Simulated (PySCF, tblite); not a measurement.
**C₄H₁₁ClO₂Si₂: geometry, infrared bands and NMR shifts**

What infrared bands and NMR shifts should C₄H₁₁ClO₂Si₂ (`C[C@H](Cl)/C(=C/O[SiH3])O[SiH3]`) show?

Computed with tblite 0.8.0 and PySCF 2.14.0, with density-fitted response routines of our own, on a single molecule in the gas phase. Atoms are numbered from 0 throughout.

## 1. Starting geometry

20 atoms, charge 0, multiplicity 1; geometry from: force field or distance geometry start.

Bonds of the start (Å): C0–C1 1.52, C1–Cl2 1.74, C1–C3 1.49, C3–C4 1.34, C4–O5 1.40, O5–Si6 1.75, C3–O7 1.37, O7–Si8 1.72, C0–H9 1.14, C0–H10 1.11, C0–H11 1.11, C1–H12 1.13, C4–H13 1.08, Si6–H14 1.50, Si6–H15 1.45, Si6–H16 1.48, Si8–H17 1.48, Si8–H18 1.49, Si8–H19 1.48.

## 2. Optimising the geometry with GFN2-xTB

The job: settings as JSON, then the geometry in Å.

```
{"job": {"kind": "relax", "xc": "GFN2-xTB", "basis": "xTB"}, "charge": 0, "multiplicity": 1}
C     -2.438000    -0.954400    -0.192000
C     -1.793300     0.422200    -0.227600
Cl    -2.632500     1.574300    -1.226300
C     -0.378800     0.303500    -0.683500
C      0.155400    -0.888800    -0.989600
O      1.483700    -0.981000    -1.428600
Si     2.613100    -1.443500    -0.168400
O      0.442000     1.398200    -0.781600
Si     0.869200     2.383200     0.566000
H     -3.532600    -0.851600     0.092500
H     -1.917500    -1.663200     0.483700
H     -2.378000    -1.355400    -1.227500
H     -1.734300     0.741000     0.854300
H     -0.401000    -1.811300    -0.944900
H      2.058800    -0.895800     1.111800
H      3.968700    -1.003100    -0.417800
H      2.646300    -2.918400    -0.097000
H      1.325700     1.492500     1.656500
H     -0.312400     3.156600     1.039600
H      1.950400     3.305800     0.167800
```

The run is started by

```
> OMP_NUM_THREADS=1 python probes_run.py task.json out
```

This one command runs all jobs of the session in turn.

After this run come: Harmonic vibrations with GFN2-xTB; NMR shieldings: PBE0/pcSseg-1.

**Question.** After this job, these run on its result: GFN2-xTB harmonic vibrations, gas phase; GIAO PBE0/pcSseg-1 NMR shielding, non-relativistic, gas phase. Predict these results of the whole session: strongest single infrared mode (GFN2-xTB); zero-point energy (GFN2-xTB); 13C shifts against TMS (PBE0/pcSseg-1); 1H shifts against TMS (PBE0/pcSseg-1); 35Cl shifts against HCl (PBE0/pcSseg-1); 17O shifts against H2O (PBE0/pcSseg-1); 29Si shifts against TMS (PBE0/pcSseg-1).

The runs gave:

| quantity | value |
| --- | --- |
| strongest single infrared mode (GFN2-xTB) | 835 cm⁻¹, 410 km/mol |
| zero-point energy (GFN2-xTB) | 85.1 kcal/mol |
| 13C shifts against TMS (PBE0/pcSseg-1) | 142.9, 134.5, 61.2, 22.8 ppm |
| 1H shifts against TMS (PBE0/pcSseg-1) | 6.15, 5.16, 5.13, 4.57, 1.69 ppm |
| 35Cl shifts against HCl (PBE0/pcSseg-1) | 222 ppm |
| 17O shifts against H2O (PBE0/pcSseg-1) | 72.7, 63.2 ppm |
| 29Si shifts against TMS (PBE0/pcSseg-1) | -36.9, -42.3 ppm |

What this shows: The optimisation took 228 steps and gained 1.201 eV; among the bonded pairs, O5–Si6 changed most, from 1.754 to 1.636 Å. No mode is imaginary among the 54: a minimum at this level. The strongest single mode, at 835 cm⁻¹, has its largest shares on H16, H15, H14 and H17 (the list is cut at 4 atoms). Unscaled tight-binding wavenumbers are off by several per cent, some by more. Its intensities can rank the bands wrongly. H13 (hydrogen on an alkene carbon bearing oxygen) lies farthest downfield among hydrogen, at 6.15 ppm; attached to an sp2 carbon and in the plane of the double bond. At PBE0/pcSseg-1: The widest tensor belongs to Cl2: span 493 ppm, with a paramagnetic part of -421 ppm.

Wall time with 20 atoms in the input: PBE0/pcSseg-1 NMR shielding in PySCF, 2.8 min, on one thread of Intel Xeon at 2.5 GHz. Time covers all that its run computed. The hosts were shared with other jobs.
